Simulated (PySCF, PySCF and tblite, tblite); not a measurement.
**C6H8BrSi−: a path driven as pyramidal inversion, and NMR exchange**

Aim: the barrier and rate of pyramidal inversion in C6H8BrSi− (`C#C/C=C/[C@@H](C)[SiH-]Br`), and what it does to NMR lines.

Programs: PySCF 2.14.0 with density-fitted response routines of our own, and tblite 0.8.0. All values are computed, except where a source is named. Atoms count from 0 throughout.

### 1 The molecule as given

16 atoms, charge -1, multiplicity 1; geometry from: force field or distance geometry start.

Bonds of the start (Å): C0–C1 1.22, C0–H8 1.06, C1–C2 1.40, C2–C3 1.35, C2–H9 1.08, C3–C4 1.50, C3–H10 1.10, C4–C5 1.54, C4–H11 1.10, C4–Si6 1.90, C5–H12 1.10, C5–H13 1.10, C5–H14 1.09, Si6–Br7 2.22, Si6–H15 1.50.

### 2 GFN2-xTB relaxation, start minimum

Job settings and geometry (Å):

```
{"job": {"xc": "GFN2-xTB", "basis": "xTB", "kind": "relax"}, "charge": -1, "multiplicity": 1}
C      3.152900    -0.721900     2.128100
C      2.402000    -0.365200     1.238900
C      1.547500     0.043200     0.208700
C      0.213000    -0.145000     0.271200
C     -0.763200     0.261300    -0.796100
C     -1.475700    -0.987000    -1.348800
Si    -1.978700     1.612100    -0.224700
Br    -0.854800     3.493300     0.152300
H      3.802700    -1.030500     2.912600
H      1.979700     0.535800    -0.650800
H     -0.202100    -0.651700     1.156600
H     -0.210000     0.702200    -1.639300
H     -2.080000    -1.478800    -0.565300
H     -0.739200    -1.717900    -1.721600
H     -2.140900    -0.724600    -2.176500
H     -2.660800     1.183600     1.043400
```

Run with:

```sh
$ OMP_NUM_THREADS=1 python ens_run.py task.json out
```

The driver reads the study from task.json and runs its stages one after another.

Log:

```text
step      E/eV     max force
  0    -621.70110    2.345
  1    -621.82030    2.182
  2    -621.89817    3.241
  3    -621.99331    0.642
  4    -622.02701    0.569
  5    -622.05113    0.613
  6    -622.06625    0.406
  7    -622.08267    0.349
  8    -622.09790    0.457
  9    -622.10845    0.353
 10    -622.11430    0.232
 11    -622.11934    0.215
 12    -622.12357    0.241
 13    -622.12833    0.186
 14    -622.13309    0.189
 15    -622.13844    0.298
 16    -622.14469    0.328
 17    -622.15072    0.252
 18    -622.15533    0.153
 19    -622.15854    0.132
 20    -622.16065    0.128
 21    -622.16211    0.092
 22    -622.16322    0.098
 23    -622.16433    0.086
 24    -622.16584    0.160
 25    -622.16788    0.192
 26    -622.17016    0.149
 27    -622.17244    0.146
 28    -622.17496    0.141
 29    -622.17810    0.182
 30    -622.18175    0.209
 31    -622.18521    0.146
 32    -622.18805    0.126
 33    -622.19076    0.140
 34    -622.19413    0.170
 35    -622.19811    0.182
 36    -622.20181    0.124
 37    -622.20462    0.119
 38    -622.20684    0.112
 39    -622.20889    0.120
 40    -622.21073    0.096
 41    -622.21222    0.082
 42    -622.21327    0.075
 43    -622.21403    0.074
 44    -622.21469    0.087
 45    -622.21528    0.063
 46    -622.21596    0.055
 47    -622.21628    0.044
 48    -622.21664    0.049
 49    -622.21689    0.041
 50    -622.21719    0.048
 51    -622.21749    0.043
 52    -622.21780    0.045
 53    -622.21811    0.043
 54    -622.21853    0.060
 55    -622.21909    0.069
 56    -622.21974    0.068
 57    -622.22035    0.069
 58    -622.22087    0.052
 59    -622.22131    0.068
 60    -622.22164    0.047
 61    -622.22184    0.033
 62    -622.22197    0.029
 63    -622.22209    0.039
 64    -622.22222    0.061
 65    -622.22231    0.086
 66    -622.22245    0.030
 67    -622.22264    0.054
 68    -622.22284    0.062
 69    -622.22312    0.050
 70    -622.22336    0.043
 71    -622.22356    0.036
 72    -622.22373    0.043
 73    -622.22396    0.050
 74    -622.22428    0.050
 75    -622.22459    0.036
 76    -622.22479    0.037
 77    -622.22491    0.028
 78    -622.22501    0.025
 79    -622.22512    0.029
 80    -622.22522    0.034
 81    -622.22529    0.026
 82    -622.22535    0.019
 83    -622.22542    0.022
 84    -622.22552    0.038
 85    -622.22564    0.040
 86    -622.22573    0.034
 87    -622.22579    0.026
 88    -622.22585    0.026
 89    -622.22592    0.030
 90    -622.22600    0.027
 91    -622.22605    0.017
 92    -622.22609    0.014
 93    -622.22613    0.023
 94    -622.22618    0.027
 95    -622.22622    0.019
 96    -622.22626    0.020
 97    -622.22631    0.021
 98    -622.22639    0.037
 99    -622.22650    0.045
100    -622.22663    0.033
101    -622.22675    0.022
102    -622.22684    0.027
103    -622.22691    0.026
104    -622.22696    0.018
105    -622.22699    0.012
106    -622.22700    0.012
107    -622.22702    0.015
108    -622.22705    0.015
109    -622.22708    0.013
110    -622.22710    0.011
111    -622.22711    0.008
112    -622.22712    0.008
113    -622.22713    0.007
114    -622.22713    0.007
115    -622.22714    0.007
116    -622.22715    0.007
117    -622.22716    0.007
118    -622.22717    0.007
119    -622.22718    0.007
120    -622.22720    0.009
121    -622.22721    0.010
122    -622.22723    0.010
123    -622.22725    0.010
124    -622.22727    0.010
125    -622.22728    0.008
126    -622.22728    0.006
127    -622.22729    0.005
128    -622.22729    0.018
129    -622.22730    0.007
130    -622.22730    0.006
131    -622.22731    0.005
132    -622.22731    0.005
133    -622.22732    0.004
134    -622.22732    0.004
135    -622.22732    0.004
136    -622.22732    0.004
137    -622.22733    0.003
138    -622.22733    0.003
139    -622.22733    0.002
```

Hardware: 1 thread of Arm Neoverse V1, shared host.

Relaxing gained 0.526 eV and moved the atoms by 0.38 Å on average (rms).

### 3 Relaxed scan, inversion

Job settings and geometry (Å):

```
{"job": {"xc": "GFN2-xTB", "basis": "xTB", "coordinate": [["t", [15, 4, 7, 6], 0.3333333333333333], ["t", [4, 7, 15, 6], 0.3333333333333333], ["t", [7, 15, 4, 6], 0.3333333333333333]], "kind": "drive"}, "charge": -1, "multiplicity": 1}
C      2.997309    -0.576211     2.247951
C      2.284040    -0.200692     1.352061
C      1.460193     0.198651     0.292354
C      0.222834    -0.301660     0.098194
C     -0.731318     0.138183    -0.909206
C     -1.604364    -0.994718    -1.418816
Si    -1.948926     1.437219    -0.075523
Br    -0.583014     3.376093    -0.049493
H      3.614013    -0.879256     3.041279
H      1.861172     0.955059    -0.373080
H     -0.148480    -1.044524     0.802139
H     -0.226698     0.626164    -1.750430
H     -2.145514    -1.455755    -0.590115
H     -1.015078    -1.775096    -1.911893
H     -2.342735    -0.622296    -2.130030
H     -1.701033     1.127784     1.363198
```

Log:

```text
point  coordinate     E/eV
  0    -40.000     -622.09705
  1    -29.400     -621.74872
  2    -17.800     -621.26925
  3     -1.900     -620.73844
  4     16.500     -620.97477
  5     29.300     -621.43992
  6     41.000     -621.92366
  7     49.200     -622.17186
```

The highest point is number 3, 31.3 kcal/mol above the first.

### 4 Nudged elastic band, leg 1

The job, as its differences from that of step 3:

```diff
@@ -1,2 +1,2 @@
-{"job": {"xc": "GFN2-xTB", "basis": "xTB", "coordinate": [["t", [15, 4, 7, 6], 0.3333333333333333], ["t", [4, 7, 15, 6], 0.3333333333333333], ["t", [7, 15, 4, 6], 0.3333333333333333]], "kind": "drive"}, "charge": -1, "multiplicity": 1}
+{"job": {"xc": "GFN2-xTB", "basis": "xTB", "kind": "neb"}, "charge": -1, "multiplicity": 1}
 C      2.997309    -0.576211     2.247951
```

Log:

```text
image   E - E0 / eV
  0       0.0000
  1       0.0210
  2       1.7140
  3       0.2711
  4       0.1226
  5       0.0594
  6       0.0483
```

The run did not converge, so its numbers are no properties of the molecule.

### 5 Saddle search, leg 1

Job settings and geometry (Å):

```
{"job": {"xc": "GFN2-xTB", "basis": "xTB", "kind": "saddle"}, "charge": -1, "multiplicity": 1}
C      3.087937    -0.635362     2.228428
C      2.400794    -0.291677     1.294854
C      1.599790     0.034340     0.203789
C      0.273606    -0.285177     0.140465
C     -0.672057     0.144333    -0.905610
C     -1.588393    -0.954926    -1.396334
Si    -1.550286     1.401693     0.173092
Br    -1.012027     3.620122    -0.061642
H      3.677949    -0.882018     3.061030
H      2.046093     0.645587    -0.575074
H     -0.145019    -0.934081     0.903092
H     -0.158891     0.625671    -1.739770
H     -2.103615    -1.414054    -0.552752
H     -1.016980    -1.733311    -1.908289
H     -2.340042    -0.563435    -2.080765
H     -2.498859     1.222296     1.215486
```

Log:

```text
step      E/eV     max force
  0    -620.73844   0.9495
  1    -620.71319   0.3943
  2    -620.70809   0.1231
  3    -620.70800   0.1461
  4    -620.70870   0.0114
  5    -620.70870   0.0177
  6    -620.70871   0.0000
lowest wavenumbers (cm-1): -865.0 24.7 86.6 87.8 112.6 166.9
```

Point group C1; 1 imaginary mode, 865i cm⁻¹, carried by H15, Si6. It was not shown to link both ends.

### 6 Saddle search, leg 1

Job settings and geometry (Å):

```
{"job": {"xc": "GFN2-xTB", "basis": "xTB", "kind": "saddle"}, "charge": -1, "multiplicity": 1}
C      3.263753    -0.787523     2.205243
C      2.543400    -0.438272     1.290963
C      1.671732     0.009466     0.281679
C      0.358012    -0.306706     0.227367
C     -0.630847     0.224835    -0.754479
C     -1.551720    -0.858019    -1.284586
Si    -1.764786     1.479960     0.081997
Br    -1.438834     3.650064    -0.522669
H      3.878819    -1.087559     3.004856
H      2.107680     0.708532    -0.426441
H      0.013224    -1.062712     0.927637
H     -0.065402     0.701896    -1.559504
H     -2.083049    -1.310076    -0.444759
H     -1.051120    -1.651989    -1.847672
H     -2.292603    -0.379840    -1.921973
H     -2.958260     1.107944     0.742341
```

Log:

```text
step      E/eV     max force
  0    -620.51332   1.6842
  1    -620.54781   1.2614
  2    -620.58589   0.9467
  3    -620.62114   0.6964
  4    -620.65403   0.4742
  5    -620.67767   0.3507
  6    -620.69745   0.1827
  7    -620.70766   0.0832
  8    -620.70855   0.0290
  9    -620.70865   0.0465
 10    -620.70871   0.0060
 11    -620.70871   0.0000
lowest wavenumbers (cm-1): -865.0 24.7 86.6 87.8 112.6 166.9
```

Point group C1; 1 imaginary mode, 865i cm⁻¹, carried by H15, Si6. It was not shown to link both ends.

### 7 Shieldings, start: BHandHLYP/pcSseg-1

Job settings and geometry (Å):

```
{"job": {"kind": "nmr", "xc": "BHandHLYP", "basis": "pcSseg-1", "pop": false}, "charge": -1, "multiplicity": 1}
C      2.997309    -0.576211     2.247951
C      2.284040    -0.200692     1.352061
C      1.460193     0.198651     0.292354
C      0.222834    -0.301660     0.098194
C     -0.731318     0.138183    -0.909206
C     -1.604364    -0.994718    -1.418816
Si    -1.948926     1.437219    -0.075523
Br    -0.583014     3.376093    -0.049493
H      3.614013    -0.879256     3.041279
H      1.861172     0.955059    -0.373080
H     -0.148480    -1.044524     0.802139
H     -0.226698     0.626164    -1.750430
H     -2.145514    -1.455755    -0.590115
H     -1.015078    -1.775096    -1.911893
H     -2.342735    -0.622296    -2.130030
H     -1.701033     1.127784     1.363198
```

Log:

```text
coarse grid: 64600 points
cycle   1  E = -3096.5463905409  dE = -2.260e-01  |g| = 6.568e-01  |ddm| = 3.921e+00
cycle   2  E = -3096.5880905805  dE = -4.170e-02  |g| = 2.722e-01  |ddm| = 1.074e+00
cycle   3  E = -3096.6009218030  dE = -1.283e-02  |g| = 9.960e-02  |ddm| = 3.667e-01
cycle   4  E = -3096.6032562941  dE = -2.334e-03  |g| = 4.287e-02  |ddm| = 1.304e-01
cycle   5  E = -3096.6036985373  dE = -4.422e-04  |g| = 1.257e-02  |ddm| = 4.489e-02
cycle   6  E = -3096.6037405619  dE = -4.202e-05  |g| = 3.104e-03  |ddm| = 1.423e-02
cycle   7  E = -3096.6037433815  dE = -2.820e-06  |g| = 1.289e-03  |ddm| = 5.887e-03
final grid: 135224 points
cycle   8  E = -3096.6038067419  dE =  1.057e-08  |g| = 1.554e-03  |ddm| = 3.900e-03
cycle   9  E = -3096.6038062809  dE =  4.610e-07  |g| = 2.076e-03  |ddm| = 3.733e-03
cycle  10  E = -3096.6038074091  dE = -1.128e-06  |g| = 1.278e-04  |ddm| = 2.094e-03
cycle  11  E = -3096.6038074138  dE = -4.708e-09  |g| = 5.410e-05  |ddm| = 1.579e-04
cycle  12  E = -3096.6038074152  dE = -1.402e-09  |g| = 2.782e-05  |ddm| = 1.228e-04
cycle  13  E = -3096.6038074155  dE = -3.274e-10  |g| = 3.431e-06  |ddm| = 6.264e-05
converged SCF energy = -3096.6038074155

GIAO shielding tensors (ppm)
atom      isotropic    diamagn.    paramagn.     s11        s22        s33       span
  0 C      113.750     260.240    -146.490     48.596     78.413    214.241    165.646
  1 C       91.831     254.324    -162.493    -15.179    -11.543    302.215    317.393
  2 C       97.052     258.017    -160.966     13.758    120.956    156.441    142.683
  3 C       13.520     256.189    -242.669   -124.060     30.229    134.391    258.451
  4 C      146.806     248.194    -101.388    130.154    149.543    160.720     30.566
  5 C      163.730     245.062     -81.332    148.569    162.090    180.532     31.963
  6 Si     304.690     874.384    -569.694    137.783    346.305    429.982    292.198
  7 Br    2886.220    3127.747    -241.527   2517.412   2975.208   3166.040    648.628
  8 H       29.831      34.443      -4.612     25.678     25.746     38.070     12.392
  9 H       26.858      31.034      -4.176     23.435     25.977     31.162      7.727
 10 H       25.336      33.872      -8.536     21.005     25.771     29.232      8.227
 11 H       30.465      32.489      -2.023     26.820     31.541     33.035      6.214
 12 H       31.540      30.321       1.220     27.784     29.465     37.372      9.589
 13 H       30.749      29.747       1.002     26.094     28.508     37.644     11.550
 14 H       30.490      29.097       1.393     25.889     28.842     36.739     10.850
 15 H       26.771      29.656      -2.885     24.582     25.370     30.361      5.780
```

It took 35 s on 1 thread of Arm Neoverse V1, shared host; peak memory 0.89 GiB.

Key values: HOMO -1.43 eV, LUMO 4.18 eV.

(Continued in part 2 of 2.)
